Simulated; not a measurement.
# HO: a trial structure relaxed, part 2 of 4

Where does HO go from the start given, NaTl (B32) type (Fd-3m, No. 227)?

DFT PBE, scalar-relativistic, plane waves, PAW. The steps go on from the part before.

**3. A loose first relaxation**

Contents of input.yaml:

```yaml
crystal:
  lattice:
    - [0.0, 2.5766900585, 2.5766900585]
    - [2.5766900585, 0.0, 2.5766900585]
    - [2.5766900585, 2.5766900585, 0.0]
  atoms:
    - { symbol: H, position: [0.5, 0.5, 0.5], spin: -0.21 }
    - { symbol: H, position: [0.75, 0.75, 0.75], spin: -0.21 }
    - { symbol: O, position: [0.0, 0.0, 0.0], spin: 1.35 }
    - { symbol: O, position: [0.25, 0.25, 0.25], spin: 1.35 }
basis:
  ecutwfc: 420
kpoints:
  mp_grid: { grid: [6, 6, 6] }
hamiltonian:
  xc: pbe
scf:
  occupations: { method: gaussian, width: 0.1 }
  lower_state_search: "off"
output:
  forces: true
  stress: true
  eigenvalues: true
  populations: true
magnetization:
  spin_polarized: true
relax:
  adjacent_minimum: "off"
  f_tol: 0.04
  max_steps: 70
  cell: { stress_tol: 0.4 }
```

Run with:

```
$ dft run input.yaml --threads 1 --pin off --max-ram 2560MiB --backend cpu --events-out ev --progress --plain --runs-dir out
```

Output:

```text
Warning: RAYON_NUM_THREADS=1 ignored (pool sized by the plan → 1); use --threads N
Engine: dft, aarch64-unknown-linux-gnu
Pseudopotentials: kind: paw
Pseudopotential: H, paw, valence charge 1, recommended cutoff 420 eV (normal), H.paw
Pseudopotential: O, paw, valence charge 6, recommended cutoff 420 eV (normal), O.paw
Functional definition: PBE
  parameter kappa = 0.804
  parameter beta = 0.06672455060314922
  exchange = pbe_x(kappa = kappa, mu = beta*pi^2/3)
  correlation = pbe_c(beta = beta)
Crystal: 4 atoms, lattice volume = 34.215 Å³
Basis set: ecut = 420 eV, 645 PW (Γ), exchange–correlation on 50×50×50 points (8 copies of the dense FFT grid, shifted against one another)
Bands: 13, of which v1, the nominal top of the filled ones, is band 7 counted from 1 (6 counted from 0)
Symmetry: 48 space group operations
Space group: Fd-3m (ITA 227), of the structure as read, at distance tolerance 3.2e-5 Å
Magnetic group: BNS 227.128 (UNI 1630), of the structure as read, at distance tolerance 3.2e-5 Å
k-points: 16 of 216
Non-local potential: H, projectors of the file, l = 0: 2, l = 1: 1
Non-local potential: O, projectors of the file, l = 0: 2, l = 1: 2, l = 2: 1
PAW form: soft (Blöchl's): semilocal exchange-correlation on the pseudo side does not see the compensation charge
PAW one-centre angular grid: H, 110 points (default); XC on 64 Gauss nodes
PAW one-centre angular grid: O, 110 points (default); XC on 64 Gauss nodes
Starting moments: Σ|m| = 3.12 μB on 4 of 4 sites
Initial wavefunctions: pseudopotential atomic-orbital guess
Functional: x = pbe(κ = 0.804, μ = 0.2195149727645171), c = pbe(β = 0.06672455060314922)
SCF iter   1: F=—  HF=-1154.376787 eV  |F-HF|=—  |Δ(HF+E_count)|=         —  Δρ=3.26e-2 (↑3.26e-2 ↓3.16e-2)  dr2=1.57e0  dr2_m=3.12e-2  M=2.082 μB ∫|m|=2.606 μB  β_m=0.30  ethr=3.10e-3  ⟨swp⟩=4.3  Hψ=1940  notcnv=0
preconditioner: auto → none  [insulator: Δε(μ)=0.186 eV  Ē_g=14.867 eV  σ=0.100 eV  W_gap=0.69  n_scr=8 (ndim 8)  ℏωp=23.8 eV  f_vac=0.000  D(μ)=0.55/eV (n_scr^D=0)  ε∞_Penn≈3.6]
SCF iter   2: F=—  HF=-1154.177337 eV  |F-HF|=—  |Δ(HF+E_count)|=   1.99e-1  Δρ=2.15e-2 (↑9.33e-3 ↓2.15e-2)  dr2=2.53e-1  dr2_m=2.02e-2  M=2.132 μB ∫|m|=2.781 μB  β_m=1.00  ethr=3.10e-3  ⟨swp⟩=2.6  Hψ=918  notcnv=0  defer=46
SCF iter   3: F=—  HF=-1154.146032 eV  |F-HF|=—  |Δ(HF+E_count)|=   3.13e-2  Δρ=6.76e-3 (↑5.31e-3 ↓6.76e-3)  dr2=2.91e-2  dr2_m=2.46e-3  M=2.132 μB ∫|m|=2.781 μB  β_m=1.00  ethr=1.81e-3  ⟨swp⟩=2.4  Hψ=654  notcnv=0  defer=47
SCF iter   4: F=—  HF=-1154.151100 eV  |F-HF|=—  |Δ(HF+E_count)|=   5.07e-3  Δρ=2.77e-3 (↑2.05e-3 ↓2.77e-3)  dr2=2.27e-3  dr2_m=1.45e-3  M=2.134 μB ∫|m|=2.834 μB  β_m=1.00  ethr=2.08e-4  ⟨swp⟩=2.0  Hψ=639  notcnv=0  defer=48
SCF iter   5: F=—  HF=-1154.157169 eV  |F-HF|=—  |Δ(HF+E_count)|=   6.07e-3  Δρ=1.59e-3 (↑1.59e-3 ↓8.76e-4)  dr2=1.84e-4  dr2_m=3.64e-4  M=2.133 μB ∫|m|=2.863 μB  β_m=1.00  ethr=1.62e-5  ⟨swp⟩=1.4  Hψ=428  notcnv=0  defer=48
SCF iter   6: F=—  HF=-1154.162440 eV  |F-HF|=—  |Δ(HF+E_count)|=   5.27e-3  Δρ=8.64e-4 (↑8.64e-4 ↓7.55e-4)  dr2=2.49e-5  dr2_m=2.01e-4  M=2.131 μB ∫|m|=2.888 μB  β_m=1.00  ethr=1.31e-6  ⟨swp⟩=2.1  Hψ=516  notcnv=0  defer=48
SCF iter   7: F=—  HF=-1154.165673 eV  |F-HF|=—  |Δ(HF+E_count)|=   3.23e-3  Δρ=7.37e-4 (↑6.45e-4 ↓7.37e-4)  dr2=7.82e-6  dr2_m=1.48e-4  M=2.129 μB ∫|m|=2.910 μB  β_m=0.30  ethr=1.78e-7  ⟨swp⟩=2.1  Hψ=578  notcnv=0  defer=48
Mixer restart at iter 7: flushing history
spin-set hold released at iteration 7 (site moments contracting): the magnetisation degrees of freedom join the quasi-Newton model from the next iteration; the mixer history was flushed
SCF iter   8: F=—  HF=-1154.167733 eV  |F-HF|=—  |Δ(HF+E_count)|=   2.06e-3  Δρ=7.25e-4 (↑7.24e-4 ↓7.25e-4)  dr2=4.50e-6  dr2_m=1.63e-4  M=2.129 μB ∫|m|=2.917 μB  β_m=0.65  ethr=5.58e-8  ⟨swp⟩=2.0  Hψ=625  notcnv=0  defer=48
SCF iter   9: F=—  HF=-1154.170224 eV  |F-HF|=—  |Δ(HF+E_count)|=   2.49e-3  Δρ=8.95e-4 (↑3.34e-4 ↓8.95e-4)  dr2=1.25e-4  dr2_m=1.18e-4  M=2.128 μB ∫|m|=2.948 μB  β_m=0.82  ethr=3.22e-8  ⟨swp⟩=2.6  Hψ=655  notcnv=0  defer=48
SCF iter  10: F=—  HF=-1154.170443 eV  |F-HF|=—  |Δ(HF+E_count)|=   2.19e-4  Δρ=9.39e-4 (↑9.39e-4 ↓1.91e-4)  dr2=4.85e-4  dr2_m=4.59e-5  M=2.126 μB ∫|m|=2.955 μB  β_m=0.68  ethr=3.22e-8  ⟨swp⟩=2.2  Hψ=676  notcnv=0  defer=46
SCF iter  11: F=—  HF=-1154.170545 eV  |F-HF|=—  |Δ(HF+E_count)|=   1.02e-4  Δρ=2.29e-4 (↑1.43e-4 ↓2.29e-4)  dr2=3.29e-6  dr2_m=1.06e-5  M=2.123 μB ∫|m|=2.977 μB  β_m=0.84  ethr=3.22e-8  ⟨swp⟩=2.5  Hψ=666  notcnv=0  defer=45
SCF iter  12: F=—  HF=-1154.170613 eV  |F-HF|=—  |Δ(HF+E_count)|=   6.80e-5  Δρ=9.47e-5 (↑7.05e-5 ↓9.47e-5)  dr2=2.55e-7  dr2_m=2.11e-6  M=2.120 μB ∫|m|=2.988 μB  β_m=0.92  ethr=2.35e-8  ⟨swp⟩=2.1  Hψ=622  notcnv=0  defer=45
iter 13 did not close the SCF: its close was put off until two iterations running show no level that it waits for move by more than its bar (scf_convergence_deferred on its scf_iter line)
SCF iter  13: F=-1154.170629 eV  HF=-1154.170629 eV  |F-HF|=9.37e-9  |Δ(HF+E_count)|=   1.61e-5  Δρ=4.70e-6 (↑4.28e-6 ↓4.70e-6)  dr2=2.44e-9  dr2_m=5.48e-9  M=2.118 μB ∫|m|=2.997 μB  β_m=0.96  ethr=7.14e-10  ⟨swp⟩=7.8  Hψ=2066  notcnv=0
iter 14 did not close the SCF: its close was put off until two iterations running show no level that it waits for move by more than its bar (scf_convergence_deferred on its scf_iter line)
SCF iter  14: F=-1154.170629 eV  HF=-1154.170629 eV  |F-HF|=1.71e-11  |Δ(HF+E_count)|=   3.06e-8  Δρ=1.54e-7 (↑1.40e-7 ↓1.54e-7)  dr2=6.51e-12  dr2_m=2.72e-12  M=2.118 μB ∫|m|=2.997 μB  β_m=0.98  ethr=1.75e-11  ⟨swp⟩=1.4  Hψ=1266  notcnv=0
SCF iter  15: F=-1154.170629 eV  HF=-1154.170629 eV  |F-HF|=2.27e-13  |Δ(HF+E_count)|=  1.61e-11  Δρ=5.19e-8 (↑5.19e-8 ↓3.39e-8)  dr2=8.51e-13  dr2_m=2.63e-13  M=2.118 μB ∫|m|=2.997 μB  ethr=1.00e-12  ⟨swp⟩=1.0  Hψ=913  notcnv=0
SCF 1 converged in 15 iterations: F = -1154.170629 eV  dr2 = 8.51e-13
relax step   1: F+E_penalty+E_count = -1154.17062907 eV  Δ(F+E_penalty+E_count) = +0.000e0 eV  max|allowed force component| = 4.292e-18 eV/Å  Δτ_max = 0.0000 Å  P = -14.310 GPa  Ω = 34.215 Å³  (15 SCF iters, accepted)
Crystal: 4 atoms, lattice volume = 29.451 Å³
Basis set: ecut = 420 eV, 561 PW (Γ), exchange–correlation on 50×50×50 points (8 copies of the dense FFT grid, shifted against one another)
Initial density: handed on by an earlier stage of this run
Starting moments: Σ|m| = 3.12 μB on 4 of 4 sites; this step starts from the density that it was given
Initial wavefunctions: those handed on with the density
iter 1 solved again at ethr=1.59e-4 eV; its pass at ethr=3.10e-3 eV (dr2=2.22e-2 eV) is discarded
SCF iter   1: F=—  HF=-1154.537004 eV  |F-HF|=—  |Δ(HF+E_count)|=         —  Δρ=8.03e-3 (↑4.01e-3 ↓8.03e-3)  dr2=2.23e-2  dr2_m=4.53e-3  M=2.085 μB ∫|m|=2.781 μB  β_m=0.30  ethr=1.59e-4  ⟨swp⟩=1.0  Hψ=2676  notcnv=0
preconditioner: auto → none  [insulator: Δε(μ)=0.162 eV  Ē_g=15.543 eV  σ=0.100 eV  W_gap=0.70  n_scr=8 (ndim 8)  ℏωp=25.6 eV  f_vac=0.000  D(μ)=0.75/eV (n_scr^D=0)  ε∞_Penn≈3.7]
SCF iter   2: F=—  HF=-1154.536499 eV  |F-HF|=—  |Δ(HF+E_count)|=   5.05e-4  Δρ=4.46e-3 (↑4.46e-3 ↓2.18e-3)  dr2=2.94e-3  dr2_m=2.75e-3  M=2.086 μB ∫|m|=2.775 μB  β_m=0.29  ethr=1.59e-4  ⟨swp⟩=2.9  Hψ=669  notcnv=0
SCF iter   3: F=—  HF=-1154.537995 eV  |F-HF|=—  |Δ(HF+E_count)|=   1.50e-3  Δρ=3.17e-3 (↑2.98e-3 ↓3.17e-3)  dr2=3.13e-4  dr2_m=2.40e-3  M=2.087 μB ∫|m|=2.755 μB  β_m=0.35  ethr=2.10e-5  ⟨swp⟩=1.0  Hψ=425  notcnv=0
SCF iter   4: F=—  HF=-1154.541931 eV  |F-HF|=—  |Δ(HF+E_count)|=   3.94e-3  Δρ=2.38e-3 (↑2.13e-3 ↓2.38e-3)  dr2=1.11e-4  dr2_m=1.32e-3  M=2.091 μB ∫|m|=2.709 μB  β_m=0.28  ethr=2.24e-6  ⟨swp⟩=2.1  Hψ=602  notcnv=0
SCF iter   5: F=—  HF=-1154.544790 eV  |F-HF|=—  |Δ(HF+E_count)|=   2.86e-3  Δρ=1.54e-3 (↑1.51e-3 ↓1.54e-3)  dr2=4.10e-6  dr2_m=6.26e-4  M=2.097 μB ∫|m|=2.657 μB  β_m=0.61  ethr=7.92e-7  ⟨swp⟩=2.0  Hψ=648  notcnv=0
SCF iter   6: F=—  HF=-1154.547500 eV  |F-HF|=—  |Δ(HF+E_count)|=   2.71e-3  Δρ=2.17e-4 (↑2.17e-4 ↓6.40e-5)  dr2=1.02e-5  dr2_m=4.74e-6  M=2.111 μB ∫|m|=2.546 μB  β_m=0.70  ethr=2.93e-8  ⟨swp⟩=3.1  Hψ=881  notcnv=0
SCF iter   7: F=—  HF=-1154.547515 eV  |F-HF|=—  |Δ(HF+E_count)|=   1.47e-5  Δρ=4.26e-5 (↑3.85e-5 ↓4.26e-5)  dr2=4.94e-7  dr2_m=2.97e-7  M=2.112 μB ∫|m|=2.536 μB  β_m=0.85  ethr=2.93e-8  ⟨swp⟩=2.1  Hψ=681  notcnv=0
iter 8 did not close the SCF: its close was put off until two iterations running show no level that it waits for move by more than its bar (scf_convergence_deferred on its scf_iter line)
SCF iter   8: F=-1154.547515 eV  HF=-1154.547515 eV  |F-HF|=3.96e-8  |Δ(HF+E_count)|=   4.28e-7  Δρ=1.23e-5 (↑1.23e-5 ↓8.65e-6)  dr2=1.42e-8  dr2_m=2.80e-8  M=2.112 μB ∫|m|=2.536 μB  β_m=0.93  ethr=2.86e-9  ⟨swp⟩=4.2  Hψ=1705  notcnv=0
SCF iter   9: F=-1154.547515 eV  HF=-1154.547515 eV  |F-HF|=2.66e-10  |Δ(HF+E_count)|=   1.57e-7  Δρ=8.30e-7 (↑8.30e-7 ↓6.79e-7)  dr2=2.35e-11  dr2_m=1.51e-10  M=2.112 μB ∫|m|=2.537 μB  ethr=1.01e-10  ⟨swp⟩=1.2  Hψ=1251  notcnv=0
SCF 2 converged in 9 iterations: F = -1154.547515 eV  dr2 = 2.35e-11
relax step   2: F+E_penalty+E_count = -1154.54751512 eV  Δ(F+E_penalty+E_count) = -3.769e-1 eV  max|allowed force component| = 2.487e-17 eV/Å  Δτ_max = 0.0000 Å  P = -8.207 GPa  Ω = 29.451 Å³  energy of the carried Pulay correction = +2.681e-2 eV  (9 SCF iters, dr2 threshold 4.00e-7 eV, accepted)
Crystal: 4 atoms, lattice volume = 25.151 Å³
Basis set: ecut = 420 eV, 531 PW (Γ), exchange–correlation on 50×50×50 points (8 copies of the dense FFT grid, shifted against one another)
iter 1 solved again at ethr=1.45e-4 eV; its pass at ethr=3.10e-3 eV (dr2=2.03e-2 eV) is discarded
SCF iter   1: F=—  HF=-1154.628563 eV  |F-HF|=—  |Δ(HF+E_count)|=         —  Δρ=8.23e-3 (↑5.66e-3 ↓8.23e-3)  dr2=2.05e-2  dr2_m=4.17e-3  M=2.060 μB ∫|m|=2.379 μB  β_m=0.30  ethr=1.45e-4  ⟨swp⟩=1.0  Hψ=2694  notcnv=0
preconditioner: auto → none  [metal: Δε(μ)=0.035 eV  Ē_g=16.687 eV  σ=0.100 eV  W_gap=0.19  n_scr=8 (ndim 8)  ℏωp=27.7 eV  f_vac=0.000  D(μ)=0.96/eV (n_scr^D=8)]
SCF iter   2: F=—  HF=-1154.628268 eV  |F-HF|=—  |Δ(HF+E_count)|=   2.95e-4  Δρ=5.51e-3 (↑5.51e-3 ↓3.32e-3)  dr2=4.59e-3  dr2_m=3.61e-3  M=2.045 μB ∫|m|=2.357 μB  β_m=0.32  ethr=1.45e-4  ⟨swp⟩=2.9  Hψ=685  notcnv=0
SCF iter   3: F=—  HF=-1154.629931 eV  |F-HF|=—  |Δ(HF+E_count)|=   1.66e-3  Δρ=3.99e-3 (↑3.44e-3 ↓3.99e-3)  dr2=1.05e-3  dr2_m=2.74e-3  M=2.046 μB ∫|m|=2.336 μB  β_m=0.22  ethr=3.28e-5  ⟨swp⟩=1.0  Hψ=416  notcnv=0
SCF iter   4: F=—  HF=-1154.632423 eV  |F-HF|=—  |Δ(HF+E_count)|=   2.49e-3  Δρ=3.01e-3 (↑2.88e-3 ↓3.01e-3)  dr2=2.29e-4  dr2_m=1.90e-3  M=2.042 μB ∫|m|=2.304 μB  β_m=0.24  ethr=7.51e-6  ⟨swp⟩=2.1  Hψ=583  notcnv=0
SCF iter   5: F=—  HF=-1154.635113 eV  |F-HF|=—  |Δ(HF+E_count)|=   2.69e-3  Δρ=2.08e-3 (↑2.05e-3 ↓2.08e-3)  dr2=2.18e-5  dr2_m=9.72e-4  M=2.036 μB ∫|m|=2.257 μB  β_m=0.58  ethr=1.64e-6  ⟨swp⟩=2.1  Hψ=607  notcnv=0
SCF iter   6: F=—  HF=-1154.637676 eV  |F-HF|=—  |Δ(HF+E_count)|=   2.56e-3  Δρ=2.25e-4 (↑2.25e-4 ↓1.10e-4)  dr2=9.35e-6  dr2_m=5.25e-6  M=2.026 μB ∫|m|=2.153 μB  β_m=0.81  ethr=1.56e-7  ⟨swp⟩=2.8  Hψ=732  notcnv=0
SCF iter   7: F=—  HF=-1154.637682 eV  |F-HF|=—  |Δ(HF+E_count)|=   5.42e-6  Δρ=4.38e-5 (↑4.06e-5 ↓4.38e-5)  dr2=6.29e-7  dr2_m=2.61e-7  M=2.025 μB ∫|m|=2.147 μB  β_m=0.91  ethr=6.68e-8  ⟨swp⟩=2.2  Hψ=624  notcnv=0
iter 8 did not close the SCF: its close was put off until two iterations running show no level that it waits for move by more than its bar (scf_convergence_deferred on its scf_iter line)
SCF iter   8: F=-1154.637682 eV  HF=-1154.637682 eV  |F-HF|=1.85e-8  |Δ(HF+E_count)|=   5.54e-7  Δρ=9.54e-6 (↑9.54e-6 ↓6.33e-6)  dr2=4.15e-9  dr2_m=1.42e-8  M=2.025 μB ∫|m|=2.148 μB  β_m=0.95  ethr=2.86e-9  ⟨swp⟩=4.2  Hψ=1736  notcnv=0
SCF iter   9: F=-1154.637682 eV  HF=-1154.637682 eV  |F-HF|=7.62e-11  |Δ(HF+E_count)|=   5.95e-8  Δρ=1.02e-6 (↑3.04e-7 ↓1.02e-6)  dr2=2.57e-10  dr2_m=7.70e-11  M=2.025 μB ∫|m|=2.148 μB  ethr=2.97e-11  ⟨swp⟩=1.0  Hψ=1183  notcnv=0
SCF 3 converged in 9 iterations: F = -1154.637682 eV  dr2 = 2.57e-10
relax step   3: F+E_penalty+E_count = -1154.63768243 eV  Δ(F+E_penalty+E_count) = -9.017e-2 eV  max|allowed force component| = 6.131e-17 eV/Å  Δτ_max = 0.0000 Å  P = +5.480 GPa  Ω = 25.151 Å³  energy of the carried Pulay correction = +5.471e-2 eV  (9 SCF iters, dr2 threshold 4.00e-7 eV, accepted)
[... 13 lines left out ...]
relax step   4: F+E_penalty+E_count = -1154.64969343 eV  Δ(F+E_penalty+E_count) = -1.201e-2 eV  max|allowed force component| = 6.189e-17 eV/Å  Δτ_max = 0.0000 Å  P = -0.167 GPa  Ω = 26.507 Å³  energy of the carried Pulay correction = +4.549e-2 eV  (8 SCF iters, dr2 threshold 4.00e-7 eV, accepted)
[... 12 lines left out ...]
relax step   5: F+E_penalty+E_count = -1154.63605695 eV  Δ(F+E_penalty+E_count) = +1.364e-2 eV  max|allowed force component| = 5.609e-17 eV/Å  Δτ_max = 0.0000 Å  P = -1.198 GPa  Ω = 26.507 Å³  stress off target by 1.20e0 GPa  SCF on the basis re-selected at this cell (its energy is not comparable with the rows above)  (7 SCF iters)
[... 15 lines left out ...]
relax step   6: F+E_penalty+E_count = -1154.63922383 eV  Δ(F+E_penalty+E_count) = -3.167e-3 eV  max|allowed force component| = 6.479e-17 eV/Å  Δτ_max = 0.0000 Å  P = +0.037 GPa  Ω = 26.193 Å³  energy of the carried Pulay correction = +2.015e-3 eV  (8 SCF iters, dr2 threshold 4.00e-7 eV, accepted)
iter 1 solved again at ethr=6.72e-7 eV; its pass at ethr=3.10e-3 eV (dr2=9.40e-5 eV) is discarded
SCF iter   1: F=—  HF=-1154.637552 eV  |F-HF|=—  |Δ(HF+E_count)|=         —  Δρ=6.65e-5 (↑6.65e-5 ↓3.51e-5)  dr2=3.83e-7  dr2_m=7.10e-8  M=2.050 μB ∫|m|=2.237 μB  β_m=0.30  ethr=6.72e-7  ⟨swp⟩=2.0  Hψ=2872  notcnv=0
preconditioner: auto → none  [metal: Δε(μ)=0.061 eV  Ē_g=16.304 eV  σ=0.100 eV  W_gap=0.33  n_scr=8 (ndim 8)  ℏωp=27.1 eV  f_vac=0.000  D(μ)=0.69/eV (n_scr^D=0)]
SCF iter   2: F=—  HF=-1154.637551 eV  |F-HF|=—  |Δ(HF+E_count)|=   7.82e-7  Δρ=4.33e-5 (↑4.33e-5 ↓2.38e-5)  dr2=1.74e-7  dr2_m=3.24e-8  M=2.050 μB ∫|m|=2.237 μB  β_m=0.47  ethr=2.74e-9  ⟨swp⟩=2.4  Hψ=642  notcnv=0
SCF iter   3: F=—  HF=-1154.637552 eV  |F-HF|=—  |Δ(HF+E_count)|=   3.38e-7  Δρ=2.23e-5 (↑2.23e-5 ↓1.24e-5)  dr2=1.55e-7  dr2_m=7.48e-9  M=2.050 μB ∫|m|=2.237 μB  β_m=0.42  ethr=1.25e-9  ⟨swp⟩=2.1  Hψ=612  notcnv=0
SCF iter   4: F=-1154.637552 eV  HF=-1154.637552 eV  |F-HF|=2.01e-9  |Δ(HF+E_count)|=   3.69e-8  Δρ=2.80e-6 (↑2.80e-6 ↓2.46e-6)  dr2=2.33e-9  dr2_m=2.06e-10  M=2.050 μB ∫|m|=2.237 μB  ethr=1.83e-11  ⟨swp⟩=2.0  Hψ=1418  notcnv=0
SCF 7 converged in 4 iterations: F = -1154.637552 eV  dr2 = 2.33e-9
relax step   7: F+E_penalty+E_count = -1154.63755162 eV  Δ(F+E_penalty+E_count) = +1.672e-3 eV  max|allowed force component| = 6.304e-17 eV/Å  Δτ_max = 0.0000 Å  P = -0.067 GPa  Ω = 26.193 Å³  stress off target by 6.67e-2 GPa  SCF on the basis re-selected at this cell (its energy is not comparable with the rows above)  (4 SCF iters)
basis re-selected at this cell: Δ(F+E_penalty+E_count) = +1.672e-3 eV, ΔP = -0.104 GPa vs the last step (what re-selecting the basis moved, of the pressure what is left beyond the Pulay correction that the steps carried, after the strain that the cell walked since its last selection, with what the two solves' SCF thresholds leave and, on support functions, any second-order correction that the steps lacked; it is no measure of the basis error at this ecutwfc). This SCF's stress stands 6.67e-2 GPa from its target on what of the cell is left free (relax.cell.stress_tol is 4.00e-1 GPa) and its largest allowed force component is 6.30e-17 eV/Å (relax.f_tol is 4.00e-2 eV/Å): within both
SCF converged after 4 iterations
Magnetization: 2.0497 μB (8.0248 up, 5.9752 down)
Absolute magnetization: 2.2366 μB (∫|ρ↑−ρ↓|, with the PAW one-centre terms)
Spin contamination: 0.0593 ħ² per cell (⟨S²⟩ above its minimum at these occupations)
Per-site moments (μB) at R_I (Å): [(-0.036468895787849905, 0.8420485002624325), (-0.0364688957878498, 0.8420485002624325), (1.0001817404071152, 0.8420485002624325), (1.000181740407115, 0.8420485002624325)]
Free energy (F): -1154.637552 eV
Harris-Foulkes:  -1154.637552 eV  (|F-HF|=2.01e-9)
Internal energy: -1154.634122 eV  (E = F + TS)
E sigma→0 (E₀):  -1154.635837 eV
Entropy (-TS):   -0.003429 eV (-0.857 meV/atom)
Fermi energy:    3.508801 eV
--- Per-component energies (eV) ---
  E_band       = -55.636685
  E_kinetic    = 357.011826
  E_local      = -681.213823  (includes V_loc(G=0)·N_el)
  E_nonlocal   = 99.886669
  E_hartree    = 219.817972
  E_xc         = -158.787239
  E_vxc        = -202.782573  (∫ρ·V_xc dr)
  E_paw        = -313.219517  (= ΣΔE_a)
  E_vpaw       = -68.177507  (= ΣTr[D̂ρ^β])
  E_aug_tail   = 0.002957  (compensation charges beyond the density's cutoff)
  E_ewald      = -678.132968
  E_smearing   = -0.003429  (= −TS)
  E_closure    = -0.000000  (closes the sum)
  Σ components = -1154.637552   (vs F -1154.637552, Δ=0.00e0)
--- Forces (eV/Å), atoms counted from 1 ---
  atom   1  H      0.00000000     0.00000000     0.00000000
  atom   2  H     -0.00000000    -0.00000000    -0.00000000
  atom   3  O      0.00000000     0.00000000     0.00000000
  atom   4  O     -0.00000000    -0.00000000    -0.00000000
  max |Σ_I F_I| component: 2.54e-17 eV/Å
--- Stress (GPa, compression-positive) ---
       -0.066677      -0.000000      -0.000000
       -0.000000      -0.066677      -0.000000
       -0.000000      -0.000000      -0.066677
  P = ⅓ Tr σ = -0.0667 GPa (-0.667 kbar)
--- Band table (eV; the first three rows and the last of 32) ---
  k-point 0 ↑: bands = ["-17.7009", "-11.9007", "-0.6601", "-0.6601", "-0.6601", "0.8912", "1.6114", "1.6114", "1.6114", "8.1716", "19.6447", "19.6447", "19.6447"]
  k-point 1 ↑: bands = ["-17.4303", "-12.2522", "-1.5976", "-0.9182", "-0.9182", "0.5841", "1.8926", "1.8926", "3.3140", "7.4444", "18.6032", "18.6032", "20.2605"]
  k-point 2 ↑: bands = ["-16.7396", "-13.0938", "-3.1379", "-1.3080", "-1.3080", "1.9514", "2.3101", "2.3101", "4.2688", "6.3585", "17.6707", "17.6707", "19.9202"]
  k-point 15 ↓: bands = ["-13.1480", "-13.1480", "-2.2585", "-2.2585", "1.7208", "1.7208", "4.4184", "4.4184", "6.5432", "6.5432", "18.8675", "18.8675", "24.2317"]
--- Relaxed structure (5 steps of the walk, 5 accepted, 2 SCFs on fresh bases) ---
  F+E_penalty+E_count = -1154.63755162 eV   max|allowed force component| = 6.304e-17 eV/Å   (the final SCF, on the basis selected at the relaxed cell)
  cell:  # Å, volume = 26.1925 Å³
    - [1.4681041016110723e-33, 2.357124500835084, 2.357124500835084]
    - [2.357124500835084, 1.146458361071207e-34, 2.357124500835084]
    - [2.357124500835084, 2.357124500835084, 5.381986709745966e-34]
  atoms:
    - { symbol: H, position: [0.5, 0.5, 0.5] }
    - { symbol: H, position: [0.75, 0.75, 0.75] }
    - { symbol: O, position: [2.443302894376402e-34, -4.246704712053946e-34, -1.1411163687139335e-34] }
    - { symbol: O, position: [0.25, 0.25, 0.25] }
--- Löwdin populations: 4 sites ---
  site symbol       q [e]    m [muB]
     0      H      0.7404    -0.0587
     1      H      0.7404    -0.0587
     2      O      6.2388     1.0851
     3      O      6.2388     1.0851
  spilling = 0.002965 (of n_electrons = 14.000000)
```

Run time: 7 s. Hardware: 1 thread of Arm Neoverse V2, shared host; peak memory 0.25 GiB.

Step by step:

```
step  energy from step 1 (eV/cell)  largest force component (eV/Å)  pressure (GPa)  volume (Å³)
   1                        0.0000                          0.0000          -14.31        34.21
   2                       -0.3769                          0.0000           -8.21        29.45
   3                       -0.4671                          0.0000            5.48        25.15
   4                       -0.4791                          0.0000           -0.17        26.51
   5                       -0.4654                          0.0000           -1.20        26.51
   6                       -0.4686                          0.0000            0.04        26.19
   7                       -0.4669                          0.0000           -0.07        26.19
```

Step 1 is the start. Steps 5, 7 each repeat the geometry before them on a plane-wave basis chosen anew, so the energy can jump there without any move.

Lengths and angles in the start's conventional setting:

|  | before | after | change |
| --- | --- | --- | --- |
| a (Å) | 5.153 | 4.714 | -8.5 % |
| b (Å) | 5.153 | 4.714 | -8.5 % |
| c (Å) | 5.153 | 4.714 | -8.5 % |
| volume (Å³/atom) | 8.55 | 6.55 | -23.4 % |
| shortest distance (Å) | 2.231 | 2.041 | -8.5 % |
| space group (0.01 Å) | Fd-3m | Fd-3m | same |

Forces and stress were held to the start's 48 operations: a distortion of lower symmetry was not tested.

Per atom:

| atom | moment in the atom's sphere (μB) | Löwdin electrons |
| --- | --- | --- |
| H1 | -0.04 | 0.74 |
| H2 | -0.04 | 0.74 |
| O3 | 1.00 | 6.24 |
| O4 | 1.00 | 6.24 |

(Part 2 of 4 ends here.)
